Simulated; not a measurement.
# An O vacancy in alpha-quartz SiO2, 71 atoms, charge 0

Aim: the barrier for an atom's jump, from a relaxed start and a climbing-image band; single points by other levels frame it (PBEsol and HSE06).

All numbers are computed with an electronic-structure code (PAW, plane waves).

## (1) The starting cell

71 atoms (24 Si, 47 O); a = 9.902 Å, b = 9.902 Å, c = 10.886 Å, α = 90.00°, β = 90.00°, γ = 120.00°. All atoms were shaken off their sites by about 0.02 Å along each axis. Defect site 1: (0.427, 0.294, 0.440).

Steps to follow: (2) PBEsol relaxation at the single k point (¼, ¼, ¼), on 1 × NVIDIA GB200 with 8 threads of Arm Neoverse-V2; (3) HSE06 single point at the single k point (¼, ¼, ¼), on 1 × NVIDIA GB200 with 8 threads of Arm Neoverse-V2; (4) PBEsol band at the single k point (¼, ¼, ¼), on 1 × NVIDIA GB200 with 8 threads of Arm Neoverse-V2; (5) HSE06 single point at the single k point (¼, ¼, ¼), on 1 × NVIDIA GB200 with 8 threads of Arm Neoverse-V2.

## (2) Relaxation of the positions (PBEsol)

File in.yaml:

```yaml
crystal:
  lattice:
    - [9.901639, 0.000000, 0.000000]
    - [-4.950819, 8.575071, 0.000000]
    - [0.000000, 0.000000, 10.885880]
  atoms:
    - { symbol: Si, position: [0.237554, 0.000191, 0.168854] }
    - { symbol: Si, position: [0.235542, 0.996973, 0.665165] }
    - { symbol: Si, position: [0.234374, 0.499454, 0.163899] }
    - { symbol: Si, position: [0.232490, 0.499571, 0.666460] }
    - { symbol: Si, position: [0.732574, 0.998799, 0.167101] }
    - { symbol: Si, position: [0.730546, 0.998524, 0.667201] }
    - { symbol: Si, position: [0.737627, 0.505411, 0.167914] }
    - { symbol: Si, position: [0.736925, 0.498824, 0.666442] }
    - { symbol: Si, position: [0.999436, 0.235595, 0.331641] }
    - { symbol: Si, position: [0.999982, 0.235593, 0.832935] }
    - { symbol: Si, position: [0.000725, 0.732956, 0.333521] }
    - { symbol: Si, position: [0.002912, 0.734802, 0.832774] }
    - { symbol: Si, position: [0.500492, 0.232449, 0.335268] }
    - { symbol: Si, position: [0.496994, 0.236154, 0.832874] }
    - { symbol: Si, position: [0.502460, 0.738797, 0.336965] }
    - { symbol: Si, position: [0.499804, 0.734913, 0.833621] }
    - { symbol: Si, position: [0.263378, 0.262479, 0.999923] }
    - { symbol: Si, position: [0.265107, 0.262352, 0.498783] }
    - { symbol: Si, position: [0.264345, 0.767357, 0.999719] }
    - { symbol: Si, position: [0.265288, 0.767893, 0.501260] }
    - { symbol: Si, position: [0.759531, 0.260281, 0.999930] }
    - { symbol: Si, position: [0.761979, 0.260880, 0.498491] }
    - { symbol: Si, position: [0.764974, 0.762447, 0.003957] }
    - { symbol: Si, position: [0.764537, 0.768348, 0.502762] }
    - { symbol: O, position: [0.205507, 0.129938, 0.107389] }
    - { symbol: O, position: [0.202299, 0.128123, 0.605722] }
    - { symbol: O, position: [0.208473, 0.633183, 0.106485] }
    - { symbol: O, position: [0.204678, 0.636088, 0.608951] }
    - { symbol: O, position: [0.706996, 0.136097, 0.108191] }
    - { symbol: O, position: [0.706309, 0.133947, 0.608465] }
    - { symbol: O, position: [0.708609, 0.637813, 0.106636] }
    - { symbol: O, position: [0.704817, 0.633390, 0.606455] }
    - { symbol: O, position: [0.369302, 0.077055, 0.275498] }
    - { symbol: O, position: [0.367287, 0.074630, 0.773712] }
    - { symbol: O, position: [0.365875, 0.573347, 0.271325] }
    - { symbol: O, position: [0.365405, 0.574450, 0.773347] }
    - { symbol: O, position: [0.866568, 0.076152, 0.272202] }
    - { symbol: O, position: [0.865442, 0.074452, 0.772936] }
    - { symbol: O, position: [0.867274, 0.574761, 0.274693] }
    - { symbol: O, position: [0.868810, 0.574886, 0.773860] }
    - { symbol: O, position: [0.428191, 0.295548, 0.938679] }
    - { symbol: O, position: [0.424903, 0.793516, 0.438053] }
    - { symbol: O, position: [0.427425, 0.796417, 0.942938] }
    - { symbol: O, position: [0.925710, 0.293849, 0.438879] }
    - { symbol: O, position: [0.930597, 0.295588, 0.938046] }
    - { symbol: O, position: [0.923244, 0.796867, 0.445176] }
    - { symbol: O, position: [0.926344, 0.793361, 0.938841] }
    - { symbol: O, position: [0.138504, 0.212612, 0.395215] }
    - { symbol: O, position: [0.133047, 0.205341, 0.892634] }
    - { symbol: O, position: [0.133483, 0.704585, 0.394292] }
    - { symbol: O, position: [0.131695, 0.704639, 0.894290] }
    - { symbol: O, position: [0.637419, 0.206516, 0.396887] }
    - { symbol: O, position: [0.629470, 0.201172, 0.893706] }
    - { symbol: O, position: [0.633556, 0.706701, 0.393642] }
    - { symbol: O, position: [0.628985, 0.704253, 0.889748] }
    - { symbol: O, position: [0.075299, 0.368976, 0.224267] }
    - { symbol: O, position: [0.073207, 0.368572, 0.728352] }
    - { symbol: O, position: [0.069358, 0.864358, 0.228822] }
    - { symbol: O, position: [0.071909, 0.864066, 0.724778] }
    - { symbol: O, position: [0.573445, 0.365462, 0.224832] }
    - { symbol: O, position: [0.572970, 0.367432, 0.725974] }
    - { symbol: O, position: [0.572753, 0.866735, 0.225030] }
    - { symbol: O, position: [0.572207, 0.862812, 0.724034] }
    - { symbol: O, position: [0.292706, 0.426126, 0.057217] }
    - { symbol: O, position: [0.301010, 0.430688, 0.555967] }
    - { symbol: O, position: [0.292475, 0.927211, 0.057648] }
    - { symbol: O, position: [0.291645, 0.928274, 0.561145] }
    - { symbol: O, position: [0.793913, 0.428761, 0.058312] }
    - { symbol: O, position: [0.793051, 0.425858, 0.559792] }
    - { symbol: O, position: [0.791890, 0.922745, 0.060624] }
    - { symbol: O, position: [0.792305, 0.926086, 0.559473] }
  symmetry: { detect: false }
kpoints:
  mp_grid: { grid: [1, 1, 1], shift: [0.25, 0.25, 0.25] }
hamiltonian:
  xc: pbesol
scf:
  occupations: { method: fermi_dirac, width: 0.01 }
relax:
  f_tol: 0.03
  max_steps: 80
  escape_saddle: false
  adjacent_minimum: "off"
output:
  forces: true
  eigenvalues: true
  populations: true
```

Run with:

```bash
dft run in.yaml --threads 8 --pin off --max-ram 118750MiB --runs-dir r --events-out ev --progress --plain --backend cuda --devices 0, --max-vram 170GiB
```

The log of this run was not kept. Its report gave:

```tsv
item	value
plane waves	18049
k points	1
bands	260
electrons	378
SCF iterations of the last step	6
free energy (eV)	-41355.1290
E at zero smearing (eV)	-41355.1290
Fermi energy (eV)	5.617
largest force (eV/Å)	0.015 on atom 18
```

It took 4.5 s on 1 × NVIDIA GB200 with 8 threads of Arm Neoverse-V2, shared host; peak host memory 1.7 GiB.

Recorded steps of the relaxation:

```tsv
accepted step	energy change (eV)	largest force component (eV/Å)	SCF cycles
1	0.000	3.919	6
2	-1.464	2.393	6
3	-2.206	0.991	6
4	-2.394	0.147	6
5	-2.412	0.069	7
6	-2.414	0.037	7
7	-2.414	0.014	6
```

Largest shifts, less the median shift:

```tsv
atom	shift (Å)	dx	dy	dz
O52	0.580	-0.472	0.154	0.299
Si13	0.440	-0.387	0.129	0.163
O60	0.302	-0.204	0.112	0.193
O28	0.293	0.151	-0.201	-0.151
O44	0.290	-0.238	-0.077	-0.148
O26	0.284	0.193	-0.010	-0.208
O65	0.238	0.223	-0.070	0.047
O67	0.223	0.124	-0.164	0.087
```

Neighbours of the vacant site, before and after:

```tsv
atom	before (Å)	after (Å)	own shift (Å)
Si13	1.628	1.247	0.433
Si18	1.603	1.413	0.223
O52	2.667	2.140	0.573
O65	2.582	2.405	0.241
O60	2.662	2.448	0.295
O26	2.688	2.454	0.291
O33	2.631	2.550	0.141
O48	2.598	2.706	0.140
```

At the single k point (¼, ¼, ¼) the filled levels end at 2.651 eV and the empty ones begin at 8.584 eV, a spacing of 5.93 eV.

## (3) HSE06 single point

File in.yaml:

```yaml
crystal:
  lattice:
    - [9.901639, 0.000000, 0.000000]
    - [-4.950819, 8.575071, 0.000000]
    - [0.000000, 0.000000, 10.885880]
  atoms:
    - { symbol: Si, position: [0.236268, 0.999858, 0.168579] }
    - { symbol: Si, position: [0.239449, 0.997205, 0.662843] }
    - { symbol: Si, position: [0.234044, 0.500221, 0.166037] }
    - { symbol: Si, position: [0.245540, 0.488644, 0.661036] }
    - { symbol: Si, position: [0.737370, 0.997792, 0.162835] }
    - { symbol: Si, position: [0.732494, 0.998988, 0.665869] }
    - { symbol: Si, position: [0.723822, 0.497949, 0.174624] }
    - { symbol: Si, position: [0.743645, 0.506863, 0.671593] }
    - { symbol: Si, position: [0.992244, 0.236908, 0.329619] }
    - { symbol: Si, position: [0.996834, 0.235174, 0.832005] }
    - { symbol: Si, position: [0.999448, 0.733977, 0.332949] }
    - { symbol: Si, position: [0.006985, 0.744742, 0.835854] }
    - { symbol: Si, position: [0.469100, 0.247134, 0.349707] }
    - { symbol: Si, position: [0.499816, 0.238727, 0.832237] }
    - { symbol: Si, position: [0.502614, 0.732991, 0.330626] }
    - { symbol: Si, position: [0.502016, 0.731690, 0.831924] }
    - { symbol: Si, position: [0.260019, 0.261888, 0.999802] }
    - { symbol: Si, position: [0.279616, 0.264214, 0.482470] }
    - { symbol: Si, position: [0.273386, 0.770708, 0.001240] }
    - { symbol: Si, position: [0.264835, 0.753898, 0.497297] }
    - { symbol: Si, position: [0.762236, 0.265887, 0.000395] }
    - { symbol: Si, position: [0.752343, 0.267130, 0.504900] }
    - { symbol: Si, position: [0.765485, 0.762715, 0.999274] }
    - { symbol: Si, position: [0.768862, 0.767996, 0.499359] }
    - { symbol: O, position: [0.204742, 0.129560, 0.105539] }
    - { symbol: O, position: [0.221454, 0.126675, 0.586055] }
    - { symbol: O, position: [0.209692, 0.636019, 0.105939] }
    - { symbol: O, position: [0.208399, 0.612369, 0.594473] }
    - { symbol: O, position: [0.709396, 0.131690, 0.104389] }
    - { symbol: O, position: [0.701763, 0.131325, 0.607383] }
    - { symbol: O, position: [0.703348, 0.633402, 0.108232] }
    - { symbol: O, position: [0.713925, 0.636948, 0.606652] }
    - { symbol: O, position: [0.358254, 0.079794, 0.281368] }
    - { symbol: O, position: [0.369017, 0.077784, 0.770215] }
    - { symbol: O, position: [0.367019, 0.570142, 0.272719] }
    - { symbol: O, position: [0.368139, 0.568898, 0.773433] }
    - { symbol: O, position: [0.871410, 0.070636, 0.267722] }
    - { symbol: O, position: [0.859927, 0.072493, 0.775659] }
    - { symbol: O, position: [0.859670, 0.571681, 0.278539] }
    - { symbol: O, position: [0.872004, 0.580746, 0.780227] }
    - { symbol: O, position: [0.421878, 0.294645, 0.937006] }
    - { symbol: O, position: [0.429041, 0.793576, 0.435001] }
    - { symbol: O, position: [0.432466, 0.792231, 0.940538] }
    - { symbol: O, position: [0.897456, 0.284565, 0.424707] }
    - { symbol: O, position: [0.924992, 0.303885, 0.933488] }
    - { symbol: O, position: [0.931881, 0.800031, 0.438946] }
    - { symbol: O, position: [0.931960, 0.796846, 0.945263] }
    - { symbol: O, position: [0.128718, 0.219070, 0.395411] }
    - { symbol: O, position: [0.123518, 0.201064, 0.897347] }
    - { symbol: O, position: [0.131908, 0.703438, 0.392117] }
    - { symbol: O, position: [0.144617, 0.720771, 0.892658] }
    - { symbol: O, position: [0.598954, 0.224178, 0.423759] }
    - { symbol: O, position: [0.629608, 0.207055, 0.894505] }
    - { symbol: O, position: [0.635257, 0.704688, 0.393059] }
    - { symbol: O, position: [0.637087, 0.703388, 0.889496] }
    - { symbol: O, position: [0.068950, 0.371023, 0.224533] }
    - { symbol: O, position: [0.081099, 0.355182, 0.718621] }
    - { symbol: O, position: [0.073098, 0.860261, 0.222250] }
    - { symbol: O, position: [0.074636, 0.875010, 0.727263] }
    - { symbol: O, position: [0.559580, 0.378236, 0.241948] }
    - { symbol: O, position: [0.578690, 0.372607, 0.727174] }
    - { symbol: O, position: [0.576206, 0.863648, 0.223212] }
    - { symbol: O, position: [0.571197, 0.861165, 0.723274] }
    - { symbol: O, position: [0.289869, 0.423964, 0.060016] }
    - { symbol: O, position: [0.319656, 0.422239, 0.559702] }
    - { symbol: O, position: [0.306996, 0.932362, 0.066045] }
    - { symbol: O, position: [0.294833, 0.908839, 0.568598] }
    - { symbol: O, position: [0.777406, 0.417828, 0.069404] }
    - { symbol: O, position: [0.809664, 0.433728, 0.570955] }
    - { symbol: O, position: [0.793584, 0.926196, 0.054212] }
    - { symbol: O, position: [0.794506, 0.929305, 0.558492] }
  symmetry: { detect: false }
kpoints:
  mp_grid: { grid: [1, 1, 1], shift: [0.25, 0.25, 0.25] }
hamiltonian:
  xc: hse06
scf:
  occupations: { method: fermi_dirac, width: 0.01 }
output:
  forces: true
  eigenvalues: true
  populations: true
  eigenstates: { kpoints: [[0.25, 0.25, 0.25]], e_range: [-6.0, 6.0], localisation: true }
```

Run with:

```bash
dft run in.yaml --threads 8 --pin off --max-ram 118750MiB --runs-dir r --events-out ev --progress --plain --backend cuda --devices 0, --max-vram 170GiB
```

Only the run's report was kept, not its log:

```tsv
item	value
plane waves	18049
k points	1
bands	260
electrons	378
SCF iterations	11
outer exchange loops	2
free energy (eV)	-42015.7735
E at zero smearing (eV)	-42015.7735
Fermi energy (eV)	5.491
largest force (eV/Å)	0.329 on atom 13
```

Wall time 11 s (1 × NVIDIA GB200 with 8 threads of Arm Neoverse-V2, shared host); peak host memory 3 GiB.

Top filled level 1.717 eV, lowest empty level 9.264 eV: 7.55 eV apart at the single k point (¼, ¼, ¼).

The states next to the gap (eigenstates.tsv), from the top filled level:

```tsv
level (eV)	spin	filling	atoms sharing it	main element	its share	largest atom
0.00	both	2.00	7.3	O	0.52	Si18 (0.23)
7.55	both	0.00	31.0	O	0.66	Si13 (0.10)
7.80	both	0.00	9.9	O	0.51	Si13 (0.21)
8.14	both	0.00	29.7	O	0.65	Si13 (0.11)
```


## (4) Nudged elastic band for the jump

Edit in.yaml of step 3 so:

```diff
@@ -81,9 +81,81 @@
 hamiltonian:
-  xc: hse06
+  xc: pbesol
 scf:
   occupations: { method: fermi_dirac, width: 0.01 }
-output:
-  forces: true
-  eigenvalues: true
-  populations: true
-  eigenstates: { kpoints: [[0.25, 0.25, 0.25]], e_range: [-6.0, 6.0], localisation: true }
+neb:
+  images: 5
+  f_tol: 0.06
+  max_iterations: 90
+  relax_end_points: true
+  final_atoms:
+    - { symbol: Si, position: [0.236268, 0.999858, 0.168579] }
+    - { symbol: Si, position: [0.239449, 0.997205, 0.662843] }
+    - { symbol: Si, position: [0.234044, 0.500221, 0.166037] }
+    - { symbol: Si, position: [0.245540, 0.488644, 0.661036] }
+    - { symbol: Si, position: [0.737370, 0.997792, 0.162835] }
+    - { symbol: Si, position: [0.732494, 0.998988, 0.665869] }
+    - { symbol: Si, position: [0.723822, 0.497949, 0.174624] }
+    - { symbol: Si, position: [0.743645, 0.506863, 0.671593] }
+    - { symbol: Si, position: [0.992244, 0.236908, 0.329619] }
+    - { symbol: Si, position: [0.996834, 0.235174, 0.832005] }
+    - { symbol: Si, position: [0.999448, 0.733977, 0.332949] }
+    - { symbol: Si, position: [0.006985, 0.744742, 0.835854] }
+    - { symbol: Si, position: [0.469100, 0.247134, 0.349707] }
+    - { symbol: Si, position: [0.499816, 0.238727, 0.832237] }
+    - { symbol: Si, position: [0.502614, 0.732991, 0.330626] }
+    - { symbol: Si, position: [0.502016, 0.731690, 0.831924] }
+    - { symbol: Si, position: [0.260019, 0.261888, 0.999802] }
+    - { symbol: Si, position: [0.279616, 0.264214, 0.482470] }
+    - { symbol: Si, position: [0.273386, 0.770708, 0.001240] }
+    - { symbol: Si, position: [0.264835, 0.753898, 0.497297] }
+    - { symbol: Si, position: [0.762236, 0.265887, 0.000395] }
+    - { symbol: Si, position: [0.752343, 0.267130, 0.504900] }
+    - { symbol: Si, position: [0.765485, 0.762715, 0.999274] }
+    - { symbol: Si, position: [0.768862, 0.767996, 0.499359] }
+    - { symbol: O, position: [0.204742, 0.129560, 0.105539] }
+    - { symbol: O, position: [0.426880, 0.293670, 0.440390] }
+    - { symbol: O, position: [0.209692, 0.636019, 0.105939] }
+    - { symbol: O, position: [0.208399, 0.612369, 0.594473] }
+    - { symbol: O, position: [0.709396, 0.131690, 0.104389] }
+    - { symbol: O, position: [0.701763, 0.131325, 0.607383] }
+    - { symbol: O, position: [0.703348, 0.633402, 0.108232] }
+    - { symbol: O, position: [0.713925, 0.636948, 0.606652] }
+    - { symbol: O, position: [0.358254, 0.079794, 0.281368] }
+    - { symbol: O, position: [0.369017, 0.077784, 0.770215] }
+    - { symbol: O, position: [0.367019, 0.570142, 0.272719] }
+    - { symbol: O, position: [0.368139, 0.568898, 0.773433] }
+    - { symbol: O, position: [0.871410, 0.070636, 0.267722] }
+    - { symbol: O, position: [0.859927, 0.072493, 0.775659] }
+    - { symbol: O, position: [0.859670, 0.571681, 0.278539] }
+    - { symbol: O, position: [0.872004, 0.580746, 0.780227] }
+    - { symbol: O, position: [0.421878, 0.294645, 0.937006] }
+    - { symbol: O, position: [0.429041, 0.793576, 0.435001] }
+    - { symbol: O, position: [0.432466, 0.792231, 0.940538] }
+    - { symbol: O, position: [0.897456, 0.284565, 0.424707] }
+    - { symbol: O, position: [0.924992, 0.303885, 0.933488] }
+    - { symbol: O, position: [0.931881, 0.800031, 0.438946] }
+    - { symbol: O, position: [0.931960, 0.796846, 0.945263] }
+    - { symbol: O, position: [0.128718, 0.219070, 0.395411] }
+    - { symbol: O, position: [0.123518, 0.201064, 0.897347] }
+    - { symbol: O, position: [0.131908, 0.703438, 0.392117] }
+    - { symbol: O, position: [0.144617, 0.720771, 0.892658] }
+    - { symbol: O, position: [0.598954, 0.224178, 0.423759] }
+    - { symbol: O, position: [0.629608, 0.207055, 0.894505] }
+    - { symbol: O, position: [0.635257, 0.704688, 0.393059] }
+    - { symbol: O, position: [0.637087, 0.703388, 0.889496] }
+    - { symbol: O, position: [0.068950, 0.371023, 0.224533] }
+    - { symbol: O, position: [0.081099, 0.355182, 0.718621] }
+    - { symbol: O, position: [0.073098, 0.860261, 0.222250] }
+    - { symbol: O, position: [0.074636, 0.875010, 0.727263] }
+    - { symbol: O, position: [0.559580, 0.378236, 0.241948] }
+    - { symbol: O, position: [0.578690, 0.372607, 0.727174] }
+    - { symbol: O, position: [0.576206, 0.863648, 0.223212] }
+    - { symbol: O, position: [0.571197, 0.861165, 0.723274] }
+    - { symbol: O, position: [0.289869, 0.423964, 0.060016] }
+    - { symbol: O, position: [0.319656, 0.422239, 0.559702] }
+    - { symbol: O, position: [0.306996, 0.932362, 0.066045] }
+    - { symbol: O, position: [0.294833, 0.908839, 0.568598] }
+    - { symbol: O, position: [0.777406, 0.417828, 0.069404] }
+    - { symbol: O, position: [0.809664, 0.433728, 0.570955] }
+    - { symbol: O, position: [0.793584, 0.926196, 0.054212] }
+    - { symbol: O, position: [0.794506, 0.929305, 0.558492] }
```

Run with:

```bash
dft run in.yaml --threads 8 --pin off --max-ram 118750MiB --runs-dir r --events-out ev --progress --plain --backend cuda --devices 0, --max-vram 170GiB
```

From the report of the run (the log itself wasn't saved):

```tsv
item	value
plane waves	18049
k points	1
bands	260
electrons	378
SCF iterations of the last step	6
free energy (eV)	-41351.1132
E at zero smearing (eV)	-41351.1132
Fermi energy (eV)	5.554
largest force (eV/Å)	0.011 on atom 28
```

Run time: 76 s. Hardware: 1 × NVIDIA GB200 with 8 threads of Arm Neoverse-V2, shared host; peak host memory 2.4 GiB.

The converged band, image by image:

```tsv
image	path (Å)	energy (eV)	O26: x	y	z (Å)
0	0.00	0.000	1.566	1.086	6.380
1	0.95	0.173	1.852	0.999	6.102
2	1.89	1.538	2.390	1.261	5.795
3	2.84	4.016	2.686	1.762	5.248
4	3.57	2.543	2.834	1.986	5.067
5	4.30	0.149	2.816	2.281	4.930
6	5.04	0.006	2.775	2.394	4.879
```

At the highest image the nearest atoms to O26 are Si18 at 1.67 Å, Si13 at 1.74 Å, Si2 at 2.50 Å, O65 at 2.57 Å, O33 at 2.63 Å.

The barrier read from these images is 4.02 eV, at the single k point (¼, ¼, ¼) in a cell of 71 atoms; the order of the top was left open.

(Continued in part 2 of 2.)
